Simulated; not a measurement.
# K2NaInI6: the cost of one run

Computed with an electronic-structure code (DFT PBE, scalar-relativistic, plane waves, PAW, unless a step's input says otherwise).

### Step 1. The starting structure

The structure is cubic, space group Fm-3m (No. 225). Conventional cell: a = 12.137 Å, b = 12.137 Å, c = 12.137 Å, α = 90.00°, β = 90.00°, γ = 90.00°. Around K (site symmetry -43m) lie 12 I at 4.29 Å. Around Na (site symmetry m-3m) lie 6 I at 3.13 Å. Around In (site symmetry m-3m) lie 6 I at 2.94 Å. Around I (site symmetry 4mm) lie 1 In at 2.94 Å and 1 Na at 3.13 Å.

Coordinates:

```
K Na In I
1.0
     0.00000    6.06846    6.06846
     6.06846    0.00000    6.06846
     6.06846    6.06846    0.00000
K Na In I
2 1 1 6
Direct
  0.75000 0.75000 0.75000
  0.25000 0.25000 0.25000
  0.50000 0.50000 0.50000
  0.00000 0.00000 0.00000
  0.75808 0.24192 0.24192
  0.24192 0.24192 0.75808
  0.24192 0.75808 0.75808
  0.24192 0.75808 0.24192
  0.75808 0.24192 0.75808
  0.75808 0.75808 0.24192
```

Source of the structure: the Materials Project (structure only).

(A quick probe on a coarse mesh, which set the mesh and smearing, is not shown.)

### Step 3. Full relaxation

File input.yaml:

```yaml
crystal:
  lattice:
    - [0.0, 6.068456, 6.068456]
    - [6.068456, 0.0, 6.068456]
    - [6.068456, 6.068456, 0.0]
  atoms:
    - { symbol: K, position: [0.75, 0.75, 0.75] }
    - { symbol: K, position: [0.25, 0.25, 0.25] }
    - { symbol: Na, position: [0.5, 0.5, 0.5] }
    - { symbol: In, position: [0.0, 0.0, 0.0] }
    - { symbol: I, position: [0.758081, 0.241919, 0.241919] }
    - { symbol: I, position: [0.241919, 0.241919, 0.758081] }
    - { symbol: I, position: [0.241919, 0.758081, 0.758081] }
    - { symbol: I, position: [0.241919, 0.758081, 0.241919] }
    - { symbol: I, position: [0.758081, 0.241919, 0.758081] }
    - { symbol: I, position: [0.758081, 0.758081, 0.241919] }
basis:
  ecutwfc: 420
kpoints:
  mp_grid: { grid: [4, 4, 4] }
hamiltonian:
  xc: pbe
scf:
  occupations: { method: gaussian, width: 0.02 }
output:
  forces: true
  stress: true
  eigenvalues: true
  write_density: true
  write_potential: true
  elf: true
  volumetric_format: npy
relax:
  adjacent_minimum: "off"
  f_tol: 0.005
  max_steps: 80
  cell: { stress_tol: 0.05 }
```

Run with:

```console
> dft run input.yaml --threads 2 --pin off --max-ram 5120MiB --backend cpu --events-out ev --progress --plain --runs-dir out
```

What time and memory should one allow on 2 threads of Intel Xeon 6975P-C (Granite Rapids), shared host?

About 12 s, with a peak of 1 GiB.
